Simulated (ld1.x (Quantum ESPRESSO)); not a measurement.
**Pseudopotential generation for gadolinium: TM, PBEsol**

Do these settings give a usable potential? It is generated, then checked for transferability, scattering, ghosts and hardness.

Method: ld1.x (Quantum ESPRESSO) 7.5, PBEsol, scalar-relativistic.

**1. The design**

Typed settings, in words:

- element: gadolinium (Gd, Z = 64)
- type: norm-conserving Troullier–Martins (Kleinman–Bylander form)
- frozen core: [Xe]
- valence charge: 10
- reference configuration: 4f7 5d1 6s2 6p0
- partial waves: 6s (bound): rc 2.50 bohr; 6p (bound, empty): rc 4.20 bohr; 4f (bound): rc 1.20 bohr; 5d (bound): rc 2.45 bohr
- local potential: the d channel
- core correction: a·sin(br)/r model core inside 0.65 bohr

The outer shells as boxes (Hund's rule for the drawing; the calculation is spin-unpolarised):

```
[Xe] core
4f [↑ ][↑ ][↑ ][↑ ][↑ ][↑ ][↑ ]
5d [↑ ][  ][  ][  ][  ]
6s [↑↓]
6p [  ][  ][  ]
```

**2. Generation**

Contents of Gd.in:

```
 &input
   title='Gd', zed=64., rel=1, dft='PBESOL', iswitch=3,
   config='[Xe] 4f7 5d1 6s2 6p0',
   nld=4, rlderiv=4.55, eminld=-3.0, emaxld=5.0, deld=0.02
 /
 &inputp
   pseudotype=2, tm=.true., lloc=2,
   nlcc=.true., rcore=0.65,
   file_pseudopw='Gd.UPF', file_wfcaegen='ae.wfc', file_wfcncgen='nc.wfc', file_beta='beta', file_chi='chi'
 /
4
6S  1  0   2.00   0.00  2.50  2.50  0.0
6P  2  1   0.00   0.00  4.20  4.20  0.0
4F  4  3   7.00   0.00  1.20  1.20  0.0
5D  3  2   1.00   0.00  2.45  2.45  0.0
 &test
   configts(1)='4f7 5d1 6s2 6p0'
 /
```

Command:

```sh
$ ld1.x < Gd.in > Gd.out
```

Output in Gd.out (without the banner and most projector matrices):

```text
     Program LD1 v.7.5
     --------------------------- All-electron run ----------------------------

     Gd
     scalar relativistic calculation

     atomic number is 64.00
     dft =PBESOL   lsd =0 sic =0 latt =0  beta=0.20 tr2=1.0E-14
     Exchange-correlation= PBESOL
                           (   1   4  10   8   0   0   0)
     mesh =1263 r(mesh) = 101.10069 a.u. xmin = -7.00 dx = 0.01250
     1 Ry =  13.60569312 eV, c = 137.03599908

     n l     nl                  e(Ry)          e(Ha)          e(eV)
     1 0     1S 1( 2.00)     -3681.1082     -1840.5541    -50084.0283
     2 0     2S 1( 2.00)      -607.8238      -303.9119     -8269.8645
     2 1     2P 1( 6.00)      -540.9448      -270.4724     -7359.9289
     3 0     3S 1( 2.00)      -134.7338       -67.3669     -1833.1461
     3 1     3P 1( 6.00)      -114.0191       -57.0095     -1551.3088
     4 0     4S 1( 2.00)       -27.1206       -13.5603      -368.9943
     4 1     4P 1( 6.00)       -20.2917       -10.1458      -276.0820
     3 2     3D 1(10.00)       -86.6671       -43.3336     -1179.1664
     5 0     5S 1( 2.00)        -3.6577        -1.8288       -49.7655
     5 1     5P 1( 6.00)        -2.0047        -1.0023       -27.2750
     4 2     4D 1(10.00)       -10.8480        -5.4240      -147.5952
     4 3     4F 1( 7.00)        -0.6418        -0.3209        -8.7323
     5 2     5D 1( 1.00)        -0.1878        -0.0939        -2.5545
     6 0     6S 1( 2.00)        -0.3049        -0.1525        -4.1484
     6 1     6P 1( 0.00)        -0.0966        -0.0483        -1.3144

     final scf error:  9.2E-15 reached in  33 iterations

     Etot =  -22534.555288 Ry,  -11267.277644 Ha, -306598.243909 eV

     Ekin =   24197.859601 Ry,   12098.929801 Ha,  329228.651965 eV
     Encl =  -54979.479472 Ry,  -27489.739736 Ha, -748033.925757 eV
     Eh   =    8736.374038 Ry,    4368.187019 Ha,  118864.424166 eV
     Exc  =    -489.309455 Ry,    -244.654727 Ha,   -6657.394283 eV

     normalization and overlap integrals

     s(1S/1S) =  1.000000  <r> =   0.0219  <r2> =    0.0007  r(max) =   0.0140
     s(2S/2S) =  1.000000  <r> =   0.0933  <r2> =    0.0103  r(max) =   0.0794
     s(2P/2P) =  1.000000  <r> =   0.0824  <r2> =    0.0083  r(max) =   0.0642
     s(3S/3S) =  1.000000  <r> =   0.2445  <r2> =    0.0683  r(max) =   0.2239
     s(3P/3P) =  1.000000  <r> =   0.2431  <r2> =    0.0685  r(max) =   0.2212
     s(4S/4S) =  1.000000  <r> =   0.5529  <r2> =    0.3451  r(max) =   0.5174
     s(4P/4P) =  1.000000  <r> =   0.5853  <r2> =    0.3896  r(max) =   0.5372
     s(3D/3D) =  1.000000  <r> =   0.2212  <r2> =    0.0575  r(max) =   0.1811
     s(5S/5S) =  1.000000  <r> =   1.3320  <r2> =    1.9961  r(max) =   1.1956
     s(5P/5P) =  1.000000  <r> =   1.5610  <r2> =    2.7705  r(max) =   1.3547
     s(4D/4D) =  1.000000  <r> =   0.6361  <r2> =    0.4694  r(max) =   0.5577
     s(4F/4F) =  1.000000  <r> =   0.8660  <r2> =    0.9897  r(max) =   0.5647
     s(5D/5D) =  1.000000  <r> =   2.8391  <r2> =    9.9858  r(max) =   1.9711
     s(6S/6S) =  1.000000  <r> =   3.9712  <r2> =   17.9125  r(max) =   3.3741
     s(6P/6P) =  1.000000  <r> =   5.5753  <r2> =   35.9320  r(max) =   4.5545

     ------------------------ End of All-electron run ------------------------

     --------------------- Generating NC pseudopotential ---------------------

      Generating local pot.: lloc=2, matching radius rcloc =   2.4500

      Computing core charge for nlcc:

       r > 0.66 : true rho core
       r < 0.66 : rho core = a sin(br)/r    a=  77.53  b=   3.75

      Integrated core pseudo-charge :  28.36

      Wfc   6S  rcut= 2.500  Using Troullier-Martins method

      Wfc   6P  rcut= 4.225  Using Troullier-Martins method

      Wfc   4F  rcut= 1.211  Using Troullier-Martins method

     ------------------- End of pseudopotential generation -------------------

     [... the all-electron block is printed once more ...]


     Computing logarithmic derivative in   4.52622
     Computing logarithmic derivative in   4.52622
     Computing the partial wave expansion
     R is outside the sphere for l=    0 j= 0.00
     R is outside the sphere for l=    1 j= 0.00
       no projector for channel:   2
     R is outside the sphere for l=    3 j= 0.00

     ---------------------- Testing the pseudopotential ----------------------

     Gd
     scalar relativistic calculation

     atomic number is 64.00   valence charge is 10.00
     dft =PBESOL   lsd =0 sic =0 latt =0  beta=0.20 tr2=1.0E-14
     mesh =1263 r(mesh) = 101.10069 xmin = -7.00 dx = 0.01250

     n l     nl             e AE (Ry)        e PS (Ry)    De AE-PS (Ry)
     4 3     4F   1( 7.00)       -0.64181       -0.64180       -0.00001
     3 2     5D   1( 1.00)       -0.18776       -0.18775       -0.00000
     1 0     6S   1( 2.00)       -0.30490       -0.30490       -0.00000
     2 1     6P   1( 0.00)       -0.09660       -0.09660        0.00000

     eps = 2.9E-15  iter =  9

     Etot =  -22534.555288 Ry,  -11267.277644 Ha, -306598.243909 eV
     Etotps =  -145.217487 Ry,     -72.608744 Ha,   -1975.784571 eV

     Ekin =     216.481565 Ry,     108.240783 Ha,    2945.381744 eV
     Encl =    -158.246337 Ry,     -79.123168 Ha,   -2153.051098 eV
     Ehrt =      67.284561 Ry,      33.642280 Ha,     915.453083 eV
     Ecxc =     -97.375407 Ry,     -48.687704 Ha,   -1324.859909 eV
     (Ecc =     -73.760643 Ry,     -36.880322 Ha,   -1003.564674 eV)
     Epseu=    -173.361869 Ry,     -86.680935 Ha,   -2358.708390 eV

     ---------------------- End of pseudopotential test ----------------------
```

It took 4.6 s on 1 thread of Neoverse-N1, shared host. (Generation and the later configuration tests together.)

All-electron and pseudo partial waves u(r) = r·R(r), from the program's wave files:

```
r (bohr)   4f AE   4f PS
   0.210  0.4238  0.1127
   0.420  0.9918  0.8288
   0.630  1.0722  1.2241
   0.840  0.9366  0.9962
   1.050  0.7634  0.7654
   1.260  0.6075  0.6075
   1.470  0.4794  0.4794
   1.680  0.3776  0.3776
   1.890  0.2978  0.2978
   2.100  0.2357  0.2357
   2.310  0.1873  0.1873
   2.520  0.1496  0.1496
   2.730  0.1201  0.1201
   2.940  0.0970  0.0970
   3.150  0.0787  0.0787
   3.360  0.0642  0.0642
   3.570  0.0525  0.0525
   3.780  0.0431  0.0431
   3.990  0.0354  0.0354
   4.200  0.0292  0.0292
   4.410  0.0241  0.0241
   4.620  0.0200  0.0200
   4.830  0.0165  0.0165
   5.040  0.0137  0.0137
   5.250  0.0114  0.0114
   5.460  0.0094  0.0094
```

**3. Testing the new file in other configurations**

Contents of Gd.test.in:

```
 &input
   title='Gd', zed=64., rel=1, dft='PBESOL', iswitch=2,
   config='[Xe] 4f7 5d1 6s2 6p0'
 /
 &test
   file_pseudo='Gd.UPF', nconf=8,
   configts(1)='4f7 5d1 6s2 6p0',
   configts(2)='4f7 5d1 6s1 6p0',
   configts(3)='4f7 5d1 6s0 6p0',
   configts(4)='4f7 5d0 6s0 6p0',
   configts(5)='4f7 5d1 6s0 6p2',
   configts(6)='4f7 5d2 6s1 6p0',
   configts(7)='4f6 5d1 6s2 6p0',
   configts(8)='4f6 5d2 6s1 6p0'
 /
```

Command:

```sh
$ ld1.x < Gd.test.in > Gd.test.out
```

Gd.test.out, the pseudopotential blocks, each with the warnings that came before it:

```text
     ---------------------- Testing the pseudopotential ----------------------

     Gd
     scalar relativistic calculation

     atomic number is 64.00   valence charge is 10.00
     dft =PBESOL   lsd =0 sic =0 latt =0  beta=0.20 tr2=1.0E-14
     mesh =1263 r(mesh) = 101.10069 xmin = -7.00 dx = 0.01250

     n l     nl             e AE (Ry)        e PS (Ry)    De AE-PS (Ry)
     4 3     4F   1( 7.00)       -0.64181       -0.64180       -0.00001
     3 2     5D   1( 1.00)       -0.18776       -0.18775       -0.00000
     1 0     6S   1( 2.00)       -0.30490       -0.30490       -0.00000
     2 1     6P   1( 0.00)       -0.09660       -0.09660        0.00000

     eps = 3.7E-15  iter =  6

     Etot =  -22534.555288 Ry,  -11267.277644 Ha, -306598.243910 eV
     Etotps =  -145.217487 Ry,     -72.608743 Ha,   -1975.784560 eV

     Ekin =     216.481564 Ry,     108.240782 Ha,    2945.381724 eV
     Encl =    -158.246336 Ry,     -79.123168 Ha,   -2153.051084 eV
     Ehrt =      67.284560 Ry,      33.642280 Ha,     915.453071 eV
     Ecxc =     -97.375407 Ry,     -48.687704 Ha,   -1324.859906 eV
     (Ecc =     -73.760643 Ry,     -36.880322 Ha,   -1003.564674 eV)
     Epseu=    -173.361867 Ry,     -86.680934 Ha,   -2358.708364 eV

     ---------------------- End of pseudopotential test ----------------------

     Warning: n=2, l=1 expected 0 nodes, found 1
     ---------------------- Testing the pseudopotential ----------------------

     Gd
     [...]
     n l     nl             e AE (Ry)        e PS (Ry)    De AE-PS (Ry)
     4 3     4F   1( 7.00)       -1.10870       -1.11245        0.00375
     3 2     5D   1( 1.00)       -0.61987       -0.62167        0.00180
     1 0     6S   1( 1.00)       -0.68328       -0.68438        0.00110
     2 1     6P   1( 0.00)       -0.41955       -0.53541        0.11586  !

     eps = 3.3E-16  iter =  9

     Etot =  -22534.064788 Ry,  -11267.032394 Ha, -306591.570324 eV
     Etotps =  -144.726422 Ry,     -72.363211 Ha,   -1969.103288 eV
     dEtot_ae =       0.490500 Ry
     dEtot_ps =       0.491064 Ry,   Delta E=      -0.000565 Ry

     [...]
     ---------------------- End of pseudopotential test ----------------------

     ---------------------- Testing the pseudopotential ----------------------

     Gd
     [...]
     n l     nl             e AE (Ry)        e PS (Ry)    De AE-PS (Ry)
     4 3     4F   1( 7.00)       -1.65336       -1.66441        0.01105  !
     3 2     5D   1( 1.00)       -1.11266       -1.11999        0.00733  !
     1 0     6S   1( 0.00)       -1.09309       -1.09751        0.00442
     2 1     6P   1( 0.00)       -0.77495       -0.77495        0.00000

     eps = 2.5E-15  iter =  7

     Etot =  -22533.179447 Ry,  -11266.589724 Ha, -306579.524642 eV
     Etotps =  -143.838285 Ry,     -71.919143 Ha,   -1957.019567 eV
     dEtot_ae =       1.375841 Ry
     dEtot_ps =       1.379202 Ry,   Delta E=      -0.003361 Ry

     [...]
     ---------------------- End of pseudopotential test ----------------------

     Warning: n=4, l=3 expected 0 nodes, found 1
     ---------------------- Testing the pseudopotential ----------------------

     Gd
     [...]
     n l     nl             e AE (Ry)        e PS (Ry)    De AE-PS (Ry)
     4 3     4F   1( 7.00)       -2.48022       -2.55659        0.07638  !
     3 2     5D   1( 0.00)       -1.81129       -1.85279        0.04150  !
     1 0     6S   1( 0.00)       -1.64208       -1.66115        0.01907  !
     2 1     6P   1( 0.00)       -1.24755       -1.24755        0.00000

     eps = 9.6E-18  iter =  7

     Etot =  -22531.724731 Ry,  -11265.862365 Ha, -306559.732218 eV
     Etotps =  -142.360917 Ry,     -71.180458 Ha,   -1936.918945 eV
     dEtot_ae =       2.830557 Ry
     dEtot_ps =       2.856570 Ry,   Delta E=      -0.026013 Ry

     [...]
     ---------------------- End of pseudopotential test ----------------------

     BEWARE! Errors in PS-KS equations
     Warning: n=1, l=0 expected 0 nodes, found 3
     Warning: n=3, l=2 expected 0 nodes, found 1
     ---------------------- Testing the pseudopotential ----------------------

     Gd
     [...]
     n l     nl             e AE (Ry)        e PS (Ry)    De AE-PS (Ry)
     4 3     4F   1( 7.00)       -0.82646       -1.03964        0.21317  !
     3 2     5D   1( 1.00)       -0.33025       -0.41789        0.08764  !
     1 0     6S   1( 0.00)       -0.40363       -0.40363        0.00000
     2 1     6P   1( 2.00)       -0.17669       -0.17669        0.00000

     eps = 9.9E-15  iter = 44

     Etot =  -22534.119897 Ry,  -11267.059949 Ha, -306592.320120 eV
     Etotps =   -81.809371 Ry,     -40.904686 Ha,   -1113.073199 eV
     dEtot_ae =       0.435391 Ry
     dEtot_ps =      63.408116 Ry,   Delta E=     -62.972725 Ry

     [...]
     ---------------------- End of pseudopotential test ----------------------

     ---------------------- Testing the pseudopotential ----------------------

     Gd
     [...]
     n l     nl             e AE (Ry)        e PS (Ry)    De AE-PS (Ry)
     4 3     4F   1( 7.00)       -0.53750       -0.52167       -0.01583  !
     3 2     5D   1( 2.00)       -0.12937       -0.12731       -0.00207
     1 0     6S   1( 1.00)       -0.27152       -0.27271        0.00120
     2 1     6P   1( 0.00)       -0.08159       -0.08290        0.00131

     eps = 8.4E-15  iter = 12

     Etot =  -22534.424849 Ry,  -11267.212425 Ha, -306596.469199 eV
     Etotps =  -145.084899 Ry,     -72.542449 Ha,   -1973.980610 eV
     dEtot_ae =       0.130439 Ry
     dEtot_ps =       0.132588 Ry,   Delta E=      -0.002149 Ry

     [...]
     ---------------------- End of pseudopotential test ----------------------

     ---------------------- Testing the pseudopotential ----------------------

     Gd
     [...]
     n l     nl             e AE (Ry)        e PS (Ry)    De AE-PS (Ry)
     4 3     4F   1( 6.00)       -1.78926       -2.07078        0.28152  !
     3 2     5D   1( 1.00)       -0.83771       -0.89784        0.06013  !
     1 0     6S   1( 2.00)       -0.79224       -0.79476        0.00252
     2 1     6P   1( 0.00)       -0.48814       -0.48814        0.00000

     eps = 5.1E-15  iter = 12

     Etot =  -22533.358991 Ry,  -11266.679495 Ha, -306581.967461 eV
     Etotps =  -143.893893 Ry,     -71.946947 Ha,   -1957.776153 eV
     dEtot_ae =       1.196297 Ry
     dEtot_ps =       1.323593 Ry,   Delta E=      -0.127297 Ry

     [...]
     ---------------------- End of pseudopotential test ----------------------

     ---------------------- Testing the pseudopotential ----------------------

     Gd
     [...]
     n l     nl             e AE (Ry)        e PS (Ry)    De AE-PS (Ry)
     4 3     4F   1( 6.00)       -1.60250       -1.80926        0.20676  !
     3 2     5D   1( 2.00)       -0.71768       -0.74796        0.03029  !
     1 0     6S   1( 1.00)       -0.72141       -0.71905       -0.00235
     2 1     6P   1( 0.00)       -0.43871       -0.43871        0.00000

     eps = 8.2E-15  iter = 12

     Etot =  -22533.379338 Ry,  -11266.689669 Ha, -306582.244291 eV
     Etotps =  -143.958418 Ry,     -71.979209 Ha,   -1958.654053 eV
     dEtot_ae =       1.175950 Ry
     dEtot_ps =       1.259069 Ry,   Delta E=      -0.083119 Ry

     [...]
     ---------------------- End of pseudopotential test ----------------------
```

1 test gave no usable energy difference (4f7 5d1 6s0 6p2).

Energies count from the reference configuration 4f7 5d1 6s2 6p0; the error is all-electron less pseudo. A star marks tests that logged a warning. The frozen-core shift comes from a second all-electron run, not shown, with the core orbitals held at their reference shape; it is that run's ΔE less the relaxed one.

| valence configuration | charge | ΔE all-electron (eV) | error AE − PS (meV) | frozen-core shift (meV) |
| --- | --- | --- | --- | --- |
| 4f7 5d1 6s1 6p0 * | +1 | 6.674 | -7.7 | +5.6 |
| 4f7 5d1 6s0 6p0 | +2 | 18.719 | -46 | +43 |
| 4f7 5d0 6s0 6p0 * | +3 | 38.512 | -354 | +381 |
| 4f7 5d2 6s1 6p0 | 0 | 1.775 | -29 | +19 |
| 4f6 5d1 6s2 6p0 | +1 | 16.276 | -1732 | +1146 |
| 4f6 5d2 6s1 6p0 | +1 | 16.000 | -1131 | +764 |

**4. Scattering by logarithmic derivatives**

Taken from the files of the generation run. The phase is arctan(r·u′/u) with u = r·R, unwrapped, with energies in Ry. A pole is an energy at which the radial function vanishes at the test radius. The pseudo phase is shifted by a multiple of π to meet the all-electron one at the reference energy. Levels narrower than the energy grid can be missing from the poles. The last column is the largest difference on the grid between −1 and +1 Ry.

```tsv
channel	radius (bohr)	reference (Ry)	poles AE	poles PS	window around the reference with phases within 0.05 rad (Ry)	largest difference near zero (rad)
s	4.53	-0.30	0.12, 2.86	-1.61, 0.12, 2.69	-1.6 to 1.2	0.009
p	4.53	-0.10	-2.01, 0.69, 3.64	-0.27, 0.72, 3.35	-0.2 to 1.8	3.136
d	4.53	-0.19	-0.07, 1.82	-0.07, 1.81, 4.95	below 3.0	0.010
f	4.53	-0.64	-0.65, 1.40, 3.69	-0.65, 1.44, 3.96	below 2.0	0.040
```

Phases (rad) along the scan:

```
E (Ry)    p AE    p PS    d AE    d PS
 -3.00   1.436   1.436   1.442   1.442
 -2.52   1.421   1.422   1.429   1.429
 -2.04   1.378   1.403   1.413   1.413
 -1.56  -1.765   1.373   1.389   1.389
 -1.08  -1.818   1.320   1.347   1.347
 -0.60  -1.949   1.183   1.240   1.240
 -0.12  -2.941  -2.941  -1.451  -1.451
  0.36  -4.558  -4.548  -1.982  -1.983
  0.84  -4.756  -4.748  -3.891  -3.901
  1.32  -4.895  -4.885  -4.572  -4.574
  1.80  -5.339  -5.360  -4.708  -4.710
  2.28  -7.434  -7.512  -4.796  -4.800
  2.76  -7.725  -7.758  -4.935  -4.951
  3.24  -7.811  -7.840  -5.964  -6.278
  3.72  -7.862  -7.898  -7.604  -7.633
  4.20  -7.907  -7.972  -7.761  -7.772
  4.68  -7.966  -8.191  -7.822  -7.830
```

**5. Cutoff and ghost test in a Bessel basis**

A separate test, outside the generator: the pseudo-atom's Hamiltonian at the reference potential is diagonalised in spherical Bessel functions j_l(qr) that vanish at 20 bohr, with q² up to the cutoff.

All-electron valence levels (Ry): 6s -0.3049, 6p -0.0966, 4f -0.6418, 5d -0.1878. The lowest levels of each channel (Ry) by cutoff; the last column sums, over occupied levels, occupation times the distance from the level at 400 Ry. A positive value at high cutoff is not a bound level.

```
cutoff (Ry)     s #1     s #2     p #1     p #2     f #1     d #1  Σ f·Δε (mRy)
          8  -1.2699  -0.2917  -0.0966   0.0320   0.0975  -0.1338        5255.2
         15  -1.6049  -0.3037  -0.2611  -0.0966   0.0975  -0.1834        5181.6
         25  -1.6088  -0.3045  -0.2728  -0.0966   0.0975  -0.1877        5175.6
         40  -1.6093  -0.3048  -0.2730  -0.0966   0.0975  -0.1878        5175.0
         55  -1.6096  -0.3049  -0.2730  -0.0966   0.0975  -0.1878        5174.8
         90  -1.6098  -0.3049  -0.2730  -0.0966   0.0975  -0.1878        5174.7
        120  -1.6098  -0.3049  -0.2730  -0.0966   0.0973  -0.1878        5173.5
        180  -1.6098  -0.3049  -0.2730  -0.0966  -0.5679  -0.1878         517.2
        260  -1.6098  -0.3049  -0.2730  -0.0966  -0.6413  -0.1878           3.4
        400  -1.6098  -0.3049  -0.2730  -0.0966  -0.6417  -0.1878           0.0
```

The sum stays within 10 mRy from 260 Ry and within 1 mRy only somewhere over 300 Ry. The sum leaves out empty levels, which can need more. Ghost test: ghost states, bound below the all-electron valence or empty levels of the same l: s at -21.9 eV, p at -3.7 eV.

**6. Outcome**

| quantity | value |
| --- | --- |
| cutoffs for 10 and 1 mRy, occupied levels | 260 Ry and over 300 Ry |
| bound ghosts | s at -21.90 eV, p at -3.71 eV |
| largest test error (AE − PS) | -1732 meV, for 4f6 5d1 6s2 6p0 (1 test unsolved) |
| largest phase difference near zero energy, channels read | 3.136 rad |

It has a bound ghost (s, p), a state that the atom doesn't have, and that rules the file out. By total energies transferability is poor: the largest error is 1732 meV on 16.3 eV, for 4f6 5d1 6s2 6p0. Freezing the core accounts for most of it. Of the tests 1 gave no usable energy difference, which is a warning in itself. It counts as very hard, with 260 Ry needed at the looser tolerance. The tighter tolerance needs over 300 Ry, and converged work needs a cutoff nearer that. The slowest occupied level is 4f: taken alone it needs 260 Ry to come within 1 mRy, against 18 Ry for 6s. Of the channels read, p scatters worst near zero energy, by up to 3.14 rad. A step near π is an extra or missing state, not a misfit of shape. The pseudo curves have poles with no partner nearby in the atom's: s at -1.61 Ry, p at -0.27 Ry. These are tests on the free atom; a crystal test is still owed.
